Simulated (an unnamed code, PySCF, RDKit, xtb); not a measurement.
# Isomers of C3H11AlOS, a sample narrowed down, part 3 of 4

Which of a sample of isomers of C3H11AlOS is the most stable in the gas at 298.15 K, and what are its properties? The sample is small against all isomers, and the most stable one of this formula need not be in it. One structure proposed beforehand is put among the starts (marked given), to see whether the search confirms or beats it.

xtb, the unnamed code and PySCF; isolated molecules.

## Step 7: Vibrations and thermal terms

The lowest few go on as finalists. In this search the thermal terms come from GFN2-xTB at its own nearest minimum. The first, c167a:

start.xyz

```xyz
17
c167a
C      1.480714     2.018017     0.164470
C      0.021460    -0.905227     1.883567
C     -0.162820    -1.784829    -1.447949
Al     0.017864    -0.448855    -0.025036
O      0.787756     1.028433    -0.509799
S     -2.392209     0.658567    -0.313776
H      1.647431     1.786252     1.236154
H      0.947104     2.989348     0.127828
H      2.476605     2.188252    -0.287010
H     -0.136240    -0.029265     2.534982
H     -0.761591    -1.642712     2.128152
H      0.984154    -1.355781     2.182369
H     -0.291285    -1.322020    -2.440847
H      0.746308    -2.408535    -1.507420
H     -1.005860    -2.477287    -1.281824
H     -2.668765     0.046910    -1.486392
H     -1.709628     1.658232    -0.917269
```

The run is started by

```sh
xtb start.xyz --gfn 2 --ohess tight
```

Output, cut to the lines that bear on the results:

```text
[...]
         ::                     SUMMARY                     ::
         :::::::::::::::::::::::::::::::::::::::::::::::::::::
         :: total energy             -20.446401940823 Eh    ::
         :: gradient norm              0.000246754217 Eh/a0 ::
         :: HOMO-LUMO gap              3.612202070778 eV    ::
         ::.................................................::
         :: SCC energy               -20.655766940845 Eh    ::
         :: -> isotropic ES            0.061434197696 Eh    ::
         :: -> anisotropic ES          0.008362418253 Eh    ::
         :: -> anisotropic XC          0.000159021875 Eh    ::
         :: -> dispersion             -0.009854355642 Eh    ::
         :: repulsion energy           0.209365000023 Eh    ::
         :: add. restraining           0.000000000000 Eh    ::
         :: total charge              -0.000000000000 e     ::
         :::::::::::::::::::::::::::::::::::::::::::::::::::::
[...]
          | TOTAL ENERGY              -20.446401940824 Eh   |
          | TOTAL ENTHALPY            -20.306334455720 Eh   |
          | TOTAL FREE ENERGY         -20.360038077434 Eh   |
          | GRADIENT NORM               0.000246746836 Eh/α |
[...]
```

## Step 8: Zero-point energy and free-energy terms

As xtb prints them, at 298.15 K, with its own treatment of low modes:

| label | SMILES | spin | lowest mode (cm⁻¹) | zero-point (kcal/mol) | G − E (kcal/mol) |
| --- | --- | --- | --- | --- | --- |
| c323b | CC[SH+][AlH-]([CH3])[OH] | singlet | 41 | 80.6 | 57.5 |
| c323a | CC[SH+][AlH-]([CH3])[OH] | singlet | 52 | 80.6 | 57.5 |
| c167a | C[O][Al-]([CH3])([CH3])[SH2+] | singlet | 47 | 79.0 | 54.2 |
| c857b | C[CH2][AlH-]([OH])[SH+]C | singlet | 16 | 80.9 | 57.6 |

## Step 9: Last filter: a higher level

Each finalist gets a single point at CCSD(T)/def2-SVP + MP2/def2-TZVPP - MP2/def2-SVP.

c323b, CCSD(T)/def2-SVP:

input.yaml

```yaml
crystal:
  periodic: [false, false, false]
  atoms:
    - {symbol: C, position_ang: [-1.403887, -1.796693, -0.216866]}
    - {symbol: C, position_ang: [-1.600722, -0.611224, -1.138835]}
    - {symbol: C, position_ang: [1.649002, 0.370080, 1.279199]}
    - {symbol: Al, position_ang: [0.659908, 1.560284, 0.078821]}
    - {symbol: O, position_ang: [-0.972411, 1.935474, 0.567237]}
    - {symbol: S, position_ang: [0.025056, -0.068810, -1.792202]}
    - {symbol: H, position_ang: [-0.773737, -1.531449, 0.644864]}
    - {symbol: H, position_ang: [-2.380055, -2.120730, 0.173810]}
    - {symbol: H, position_ang: [-0.942979, -2.650684, -0.735804]}
    - {symbol: H, position_ang: [-2.228767, -0.869401, -2.003447]}
    - {symbol: H, position_ang: [-2.019790, 0.250672, -0.597836]}
    - {symbol: H, position_ang: [-0.423250, 0.893983, -2.628196]}
    - {symbol: H, position_ang: [1.389531, 2.645667, -0.849399]}
    - {symbol: H, position_ang: [2.429432, -0.206002, 0.754319]}
    - {symbol: H, position_ang: [0.992692, -0.346700, 1.800497]}
    - {symbol: H, position_ang: [2.159030, 0.957555, 2.062343]}
    - {symbol: H, position_ang: [-1.371853, 2.781119, 0.355695]}
basis:
  gaussian:
    orbitals: def2-SVP
total_charge: 0
correlation:
  method: ccsd_t
  frozen_orbitals: {H: 0, C: 1, Al: 5, S: 5, O: 1}
```

The run is started by

```sh
dft run input.yaml --threads 2 --pin off --max-ram 6090MiB --events-out events.jsonl --progress --plain --runs-dir runs
```

Output, cut to the lines that bear on the results:

```text
Warning: RAYON_NUM_THREADS=2 ignored (pool sized by the plan → 2); use --threads N
Functional definition: HF
  name "HF"
[...]
1461 factors; integrals over basis functions are off by at most 1.2e-3 eV
[...]
mean field -22695.35005955 eV, -834.0387312276 hartree, gradient 2.0e-6 eV, S^2 0.000000; 0 other end points of the search recorded, 0 dependent functions left out
14 core orbitals not correlated: weight in the atoms' cores, before any rotation towards them, 1.000 or more for the frozen orbitals, at most 0.000 for the correlated occupied ones
reference -22695.35005955 eV, -834.0387312276 hartree; 19, 19 occupied and 114, 114 virtual orbitals, 1461 factors
second order -22.87061003 eV of doubles, -0.00000000 eV of singles
cycle   1  -24.23696752 eV  change    -1.4e0 eV  update   1.0e-1
[...]
cycle   8  -24.98608797 eV  change    2.7e-5 eV  update   4.7e-5
perturbative correction -0.66223227 eV, -0.0243365872 hartree
Total energy: -22720.99837980 eV, -834.9812896117 hartree
```

Run time: 49 s. Hardware: 2 threads of Arm Neoverse V1, shared host; peak memory 1.2 GiB.

## Step 10: c323b at MP2/def2-TZVPP

input.yaml

```yaml
crystal:
  periodic: [false, false, false]
  atoms:
    - symbol: C
      position_ang: [-1.403887, -1.796693, -0.216866]
    - symbol: C
      position_ang: [-1.600722, -0.611224, -1.138835]
    - symbol: C
      position_ang: [1.649002, 0.370080, 1.279199]
    - symbol: Al
      position_ang: [0.659908, 1.560284, 0.078821]
    - symbol: O
      position_ang: [-0.972411, 1.935474, 0.567237]
    - symbol: S
      position_ang: [0.025056, -0.068810, -1.792202]
    - symbol: H
      position_ang: [-0.773737, -1.531449, 0.644864]
    - symbol: H
      position_ang: [-2.380055, -2.120730, 0.173810]
    - symbol: H
      position_ang: [-0.942979, -2.650684, -0.735804]
    - symbol: H
      position_ang: [-2.228767, -0.869401, -2.003447]
    - symbol: H
      position_ang: [-2.019790, 0.250672, -0.597836]
    - symbol: H
      position_ang: [-0.423250, 0.893983, -2.628196]
    - symbol: H
      position_ang: [1.389531, 2.645667, -0.849399]
    - symbol: H
      position_ang: [2.429432, -0.206002, 0.754319]
    - symbol: H
      position_ang: [0.992692, -0.346700, 1.800497]
    - symbol: H
      position_ang: [2.159030, 0.957555, 2.062343]
    - symbol: H
      position_ang: [-1.371853, 2.781119, 0.355695]
basis:
  gaussian: {orbitals: def2-TZVPP}
correlation: {method: mp2, frozen_orbitals: {H: 0, C: 1, Al: 5, S: 5, O: 1}}
```

The run is started by

```sh
dft run input.yaml --threads 2 --pin off --max-ram 6090MiB --events-out events.jsonl --progress --plain --runs-dir runs
```

Output, cut to the lines that bear on the results:

```text
Warning: RAYON_NUM_THREADS=2 ignored (pool sized by the plan → 2); use --threads N
[... 2 set-up lines as earlier in the session ...]
[...]
2086 factors; integrals over basis functions are off by at most 8.9e-4 eV
[...]
mean field -22707.62053137 eV, -834.4896627497 hartree, gradient 1.5e-6 eV, S^2 0.000000; 0 other end points of the search recorded, 0 dependent functions left out
14 core orbitals not correlated: weight in the atoms' cores, before any rotation towards them, 1.000 or more for the frozen orbitals, at most 0.000 for the correlated occupied ones
reference -22707.62053137 eV, -834.4896627497 hartree; 19, 19 occupied and 329, 329 virtual orbitals, 2086 factors
second order -28.78860635 eV of doubles, -0.00000000 eV of singles
Total energy: -22736.40913772 eV, -835.5476245195 hartree
```

It took 18 s on 2 threads of Arm Neoverse V1, shared host; peak memory 1.3 GiB.

## Step 11: c167a at CCSD(T)/def2-SVP

input.yaml

```yaml
crystal:
  periodic: [false, false, false]
  atoms:
    - {symbol: C, position_ang: [1.480714, 2.018017, 0.164470]}
    - {symbol: C, position_ang: [0.021460, -0.905227, 1.883567]}
    - {symbol: C, position_ang: [-0.162820, -1.784829, -1.447949]}
    - {symbol: Al, position_ang: [0.017864, -0.448855, -0.025036]}
    - {symbol: O, position_ang: [0.787756, 1.028433, -0.509799]}
    - {symbol: S, position_ang: [-2.392209, 0.658567, -0.313776]}
    - {symbol: H, position_ang: [1.647431, 1.786252, 1.236154]}
    - {symbol: H, position_ang: [0.947104, 2.989348, 0.127828]}
    - {symbol: H, position_ang: [2.476605, 2.188252, -0.287010]}
    - {symbol: H, position_ang: [-0.136240, -0.029265, 2.534982]}
    - {symbol: H, position_ang: [-0.761591, -1.642712, 2.128152]}
    - {symbol: H, position_ang: [0.984154, -1.355781, 2.182369]}
    - {symbol: H, position_ang: [-0.291285, -1.322020, -2.440847]}
    - {symbol: H, position_ang: [0.746308, -2.408535, -1.507420]}
    - {symbol: H, position_ang: [-1.005860, -2.477287, -1.281824]}
    - {symbol: H, position_ang: [-2.668765, 0.046910, -1.486392]}
    - {symbol: H, position_ang: [-1.709628, 1.658232, -0.917269]}
basis:
  gaussian:
    orbitals: def2-SVP
total_charge: 0
correlation:
  method: ccsd_t
  frozen_orbitals: {H: 0, C: 1, Al: 5, S: 5, O: 1}
```

The run is started by

```sh
dft run input.yaml --threads 2 --pin off --max-ram 6090MiB --events-out events.jsonl --progress --plain --runs-dir runs
```

Output, cut to the lines that bear on the results:

```text
Warning: RAYON_NUM_THREADS=2 ignored (pool sized by the plan → 2); use --threads N
[... 2 set-up lines as earlier in the session ...]
[...]
1461 factors; integrals over basis functions are off by at most 1.1e-3 eV
[...]
mean field -22695.25503860 eV, -834.0352392723 hartree, gradient 3.1e-6 eV, S^2 0.000000; 0 other end points of the search recorded, 0 dependent functions left out
14 core orbitals not correlated: weight in the atoms' cores, before any rotation towards them, 1.000 or more for the frozen orbitals, at most 0.000 for the correlated occupied ones
reference -22695.25503860 eV, -834.0352392723 hartree; 19, 19 occupied and 114, 114 virtual orbitals, 1461 factors
second order -22.70018718 eV of doubles, -0.00000000 eV of singles
cycle   1  -24.13921070 eV  change    -1.4e0 eV  update   1.0e-1
[...]
cycle   9  -24.88971582 eV  change   -3.4e-6 eV  update   1.9e-5
perturbative correction -0.64138427 eV, -0.0235704371 hartree
Total energy: -22720.78613869 eV, -834.9734898950 hartree
```

Run time: 50 s. Hardware: 2 threads of Arm Neoverse V1, shared host; peak memory 1.2 GiB.

## Step 12: The ranking

Energies in kcal/mol from c323b; G adds the thermal terms to the CCSD(T)/def2-SVP + MP2/def2-TZVPP - MP2/def2-SVP energy. The columns left of the relaxed level are at the tight-binding geometries.

| label | SMILES | spin | GFN2-xTB | HF/STO-3G | r2SCAN-D4/def2-SVP | PBE0-D4/def2-SVP | HF/def2-SVP | MP2/def2-SVP | CCSD(T)/def2-SVP + MP2/def2-TZVPP - MP2/def2-SVP | G | share at equilibrium | T1 |
| --- | --- | --- | --- | --- | --- | --- | --- | --- | --- | --- | --- | --- |
| c323b | CC[SH+][AlH-]([CH3])[OH] | singlet | 0.0 | 0.0 | 0.0 | 0.0 | 0.0 | 0.0 | 0.0 | 0.0 | 55.4 % | 0.010 |
| c323a | CC[SH+][AlH-]([CH3])[OH] | singlet | -0.5 | -0.3 | 0.7 | 0.4 | 0.5 | 0.2 | 0.1 | 0.1 | 44.4 % | 0.010 |
| c167a | C[O][Al-]([CH3])([CH3])[SH2+] | singlet | 22.0 | -14.8 | 1.9 | 4.7 | 2.2 | 6.1 | 7.0 | 3.7 | 0.1 % | 0.010 |
| c857b | C[CH2][AlH-]([OH])[SH+]C | singlet | 4.4 | 4.9 | 6.5 | 5.5 | 5.6 | 5.8 | 5.3 | 5.4 | < 0.1 % | 0.010 |

Lowest found: c323b, `CC[SH+][AlH-]([CH3])[OH]`, a singlet. Bond lengths: C1–C2 1.515 Å, C3–Al4 1.959 Å, Al4–O5 1.745 Å, C2–S6 1.834 Å, Al4–S6 2.561 Å, C1–H7 1.100 Å, C1–H8 1.100 Å, C1–H9 1.100 Å, C2–H10 1.099 Å, C2–H11 1.101 Å, S6–H12 1.352 Å, Al4–H13 1.604 Å, C3–H14 1.103 Å, C3–H15 1.103 Å, C3–H16 1.104 Å, O5–H17 0.959 Å. Some angles: C1–C2–S6 109.5°, C3–Al4–O5 115.6°, C3–Al4–S6 100.7°, O5–Al4–S6 96.3°, C2–S6–Al4 98.5°, C1–C2–H10 111.7°, C1–C2–H11 111.3°, S6–C2–H10 107.2°, S6–C2–H11 106.3°, C2–C1–H7 111.3°.

```xyz
17

C    -1.4039   -1.7967   -0.2169
C    -1.6007   -0.6112   -1.1388
C     1.6490    0.3701    1.2792
Al    0.6599    1.5603    0.0788
O    -0.9724    1.9355    0.5672
S     0.0251   -0.0688   -1.7922
H    -0.7737   -1.5314    0.6449
H    -2.3801   -2.1207    0.1738
H    -0.9430   -2.6507   -0.7358
H    -2.2288   -0.8694   -2.0034
H    -2.0198    0.2507   -0.5978
H    -0.4233    0.8940   -2.6282
H     1.3895    2.6457   -0.8494
H     2.4294   -0.2060    0.7543
H     0.9927   -0.3467    1.8005
H     2.1590    0.9576    2.0623
H    -1.3719    2.7811    0.3557
```

## Step 13: Density, orbitals and dipole (PBE0/def2-SVPD)

input.yaml

```yaml
crystal:
  periodic: [false, false, false]
  atoms:
    - symbol: C
      position_ang: [-1.403887, -1.796693, -0.216866]
    - symbol: C
      position_ang: [-1.600722, -0.611224, -1.138835]
    - symbol: C
      position_ang: [1.649002, 0.370080, 1.279199]
    - symbol: Al
      position_ang: [0.659908, 1.560284, 0.078821]
    - symbol: O
      position_ang: [-0.972411, 1.935474, 0.567237]
    - symbol: S
      position_ang: [0.025056, -0.068810, -1.792202]
    - symbol: H
      position_ang: [-0.773737, -1.531449, 0.644864]
    - symbol: H
      position_ang: [-2.380055, -2.120730, 0.173810]
    - symbol: H
      position_ang: [-0.942979, -2.650684, -0.735804]
    - symbol: H
      position_ang: [-2.228767, -0.869401, -2.003447]
    - symbol: H
      position_ang: [-2.019790, 0.250672, -0.597836]
    - symbol: H
      position_ang: [-0.423250, 0.893983, -2.628196]
    - symbol: H
      position_ang: [1.389531, 2.645667, -0.849399]
    - symbol: H
      position_ang: [2.429432, -0.206002, 0.754319]
    - symbol: H
      position_ang: [0.992692, -0.346700, 1.800497]
    - symbol: H
      position_ang: [2.159030, 0.957555, 2.062343]
    - symbol: H
      position_ang: [-1.371853, 2.781119, 0.355695]
basis:
  gaussian:
    orbitals: def2-SVPD
output:
  forces: true
  orbitals: {seedname: orbitals}
hamiltonian:
  xc: {name: PBE0}
```

The run is started by

```sh
dft run input.yaml --threads 2 --pin off --max-ram 6090MiB --events-out events.jsonl --progress --plain --runs-dir runs
```

Output, cut to the lines that bear on the results:

```text
Warning: RAYON_NUM_THREADS=2 ignored (pool sized by the plan → 2); use --threads N
[... 2 set-up lines as earlier in the session ...]
[...]
1916 factors; their error is unknown
[...]
mean field -22749.93185026 eV, -836.0445750394 hartree, gradient 2.4e-5 eV, S^2 0.000000; 0 other end points of the search recorded, 0 dependent functions left out
[...]
reference -22749.93190425 eV, -836.0445770236 hartree; 33, 33 occupied and 189, 189 virtual orbitals, 1916 factors
[...]
Atom 12 at     1.389531     2.645667    -0.849399 Å, force    -0.002456    -0.003948     0.046004 eV/Å
Atom 13 at     2.429432    -0.206002     0.754319 Å, force    -0.029719     0.013090     0.020762 eV/Å
Atom 14 at     0.992692    -0.346700     1.800497 Å, force     0.038453     0.017381    -0.013599 eV/Å
Atom 15 at     2.159030     0.957555     2.062343 Å, force    -0.015439    -0.044632    -0.011094 eV/Å
Atom 16 at    -1.371853     2.781119     0.355695 Å, force     0.033004    -0.088792     0.025509 eV/Å
Dipole moment:    -0.498749    -0.306137    -0.446135 e Å
```

Wall time 13 s (2 threads of Arm Neoverse V1, shared host); peak memory 0.79 GiB.

## Step 14: Electronic excitations (TD-CAM-B3LYP/def2-SVPD)

An in-house driver calls PySCF's response routines at TD-CAM-B3LYP/def2-SVPD; it has no typed input.

Output:

```text
coarse grid: 14416 points
cycle   1  E = -836.1860198222  dE =  1.880e-01  |g| = 8.130e-01  |ddm| = 5.116e+00
cycle   2  E = -836.0648905777  dE =  1.211e-01  |g| = 1.162e+00  |ddm| = 3.079e+00
cycle   3  E = -836.3273976286  dE = -2.625e-01  |g| = 8.986e-02  |ddm| = 1.561e+00
cycle   4  E = -836.3289591814  dE = -1.562e-03  |g| = 4.133e-02  |ddm| = 2.401e-01
cycle   5  E = -836.3294105769  dE = -4.514e-04  |g| = 4.338e-03  |ddm| = 8.073e-02
cycle   6  E = -836.3294173124  dE = -6.735e-06  |g| = 1.089e-03  |ddm| = 1.719e-02
final grid: 127560 points
cycle   7  E = -836.4408809616  dE = -2.673e-05  |g| = 3.045e-03  |ddm| = 5.423e-02
cycle   8  E = -836.4408813490  dE = -3.875e-07  |g| = 2.879e-03  |ddm| = 1.003e-02
cycle   9  E = -836.4408834370  dE = -2.088e-06  |g| = 2.320e-04  |ddm| = 4.041e-03
cycle  10  E = -836.4408834477  dE = -1.068e-08  |g| = 1.645e-04  |ddm| = 6.604e-04
cycle  11  E = -836.4408834531  dE = -5.461e-09  |g| = 3.939e-05  |ddm| = 2.828e-04
cycle  12  E = -836.4408834535  dE = -3.824e-10  |g| = 8.691e-06  |ddm| = 6.317e-05
converged SCF energy = -836.4408834535

Static polarisability (au): isotropic 91.556, principal 82.597 91.697 100.375

Singlet excitations
state   eV       nm        f      main configurations
  1   6.0990    203.3   0.00475   H-1->L 0.67
  2   6.4827    191.3   0.02223   H->L 0.78, H->L+1 0.09
  3   6.9417    178.6   0.03812   H->L+1 0.42, H-1->L+1 0.18, H->L+2 0.11
  4   7.0270    176.4   0.02122   H-1->L+1 0.58, H->L+1 0.20
  5   7.1721    172.9   0.04441   H-3->L 0.30, H->L+2 0.20, H-1->L+2 0.11
  6   7.2506    171.0   0.03234   H->L+2 0.24, H->L+4 0.20, H-3->L 0.11
  7   7.3912    167.7   0.02951   H-2->L 0.27, H->L+2 0.22, H->L+4 0.17
  8   7.6980    161.1   0.08114   H->L+3 0.36, H->L+7 0.19, H-2->L 0.14

Triplet excitations (Tamm-Dancoff, eV): 5.7061 6.2794 6.4866
```

The roots found:

| excited state | energy (eV) | strength |
| --- | --- | --- |
| 1 | 6.099 | 0.0047 |
| 2 | 6.483 | 0.0222 |
| 3 | 6.942 | 0.0381 |
| 4 | 7.027 | 0.0212 |
| 5 | 7.172 | 0.0444 |
| 6 | 7.251 | 0.0323 |
| 7 | 7.391 | 0.0295 |
| 8 | 7.698 | 0.0811 |

## Step 15: NMR shieldings (GIAO PBE0/pcSseg-1)

An in-house driver calls PySCF's response routines at GIAO PBE0/pcSseg-1; it has no typed input.

Output:

```text
coarse grid: 14416 points
cycle   1  E = -836.1127700174  dE =  1.745e-01  |g| = 8.787e-01  |ddm| = 3.448e+00
cycle   2  E = -835.8431973269  dE =  2.696e-01  |g| = 1.447e+00  |ddm| = 2.099e+00
cycle   3  E = -836.2651330681  dE = -4.219e-01  |g| = 1.494e-01  |ddm| = 1.586e+00
cycle   4  E = -836.2694352016  dE = -4.302e-03  |g| = 6.008e-02  |ddm| = 1.659e-01
cycle   5  E = -836.2703210872  dE = -8.859e-04  |g| = 7.617e-03  |ddm| = 5.134e-02
cycle   6  E = -836.2703371958  dE = -1.611e-05  |g| = 2.447e-03  |ddm| = 1.159e-02
cycle   7  E = -836.2703385412  dE = -1.345e-06  |g| = 7.777e-04  |ddm| = 2.834e-03
final grid: 127560 points
cycle   8  E = -836.3171937033  dE = -2.338e-05  |g| = 8.965e-03  |ddm| = 2.197e-02
cycle   9  E = -836.3171791629  dE =  1.454e-05  |g| = 1.215e-02  |ddm| = 1.592e-02
cycle  10  E = -836.3172120100  dE = -3.285e-05  |g| = 1.093e-03  |ddm| = 9.503e-03
cycle  11  E = -836.3172122327  dE = -2.227e-07  |g| = 1.727e-04  |ddm| = 9.098e-04
cycle  12  E = -836.3172122384  dE = -5.725e-09  |g| = 6.916e-05  |ddm| = 2.292e-04
cycle  13  E = -836.3172122396  dE = -1.141e-09  |g| = 1.991e-05  |ddm| = 7.620e-05
cycle  14  E = -836.3172122397  dE = -9.163e-11  |g| = 3.127e-06  |ddm| = 1.609e-05
converged SCF energy = -836.3172122397

GIAO shielding tensors (ppm)
atom      isotropic    diamagn.    paramagn.     s11        s22        s33       span
  0 C      169.856     248.432     -78.576    159.352    164.604    185.613     26.260
  1 C      158.355     253.018     -94.664    138.341    161.270    175.453     37.113
  2 C      193.249     252.697     -59.448    190.008    192.870    196.870      6.862
  3 Al     420.368     795.437    -375.068    362.215    409.052    489.839    127.624
  4 O      307.923     387.653     -79.730    288.075    309.480    326.214     38.139
  5 S      579.978    1059.271    -479.294    486.608    503.894    749.430    262.822
  6 H       29.842      31.692      -1.849     23.994     30.310     35.222     11.229
  7 H       29.843      28.168       1.675     25.240     26.379     37.909     12.669
  8 H       30.166      29.532       0.635     25.957     27.831     36.711     10.754
  9 H       28.935      29.581      -0.646     22.756     27.508     36.541     13.785
 10 H       26.889      31.319      -4.430     21.052     26.984     32.629     11.577
 11 H       28.817      31.035      -2.218     22.464     24.816     39.173     16.709
 12 H       26.894      29.225      -2.331     23.683     24.584     32.416      8.733
 13 H       31.974      30.786       1.188     27.361     30.034     38.526     11.166
 14 H       31.855      31.804       0.051     27.279     30.748     37.538     10.258
 15 H       31.644      28.749       2.895     27.253     28.056     39.622     12.369
 16 H       30.905      31.192      -0.288     23.385     24.192     45.136     21.751
```

Isotropic shieldings, averaged over atoms that the bond graph makes equivalent (absolute, not shifts):

| atoms | shielding (ppm) |
| --- | --- |
| C1 | 169.9 |
| C2 | 158.4 |
| C3 | 193.2 |
| Al4 | 420.4 |
| O5 | 307.9 |
| S6 | 580.0 |
| H7, H8, H9 | 29.95 |
| H10, H11 | 27.91 |
| H12 | 28.82 |
| H13 | 26.89 |
| H14, H15, H16 | 31.82 |
| H17 | 30.90 |

(Continued in part 4 of 4.)
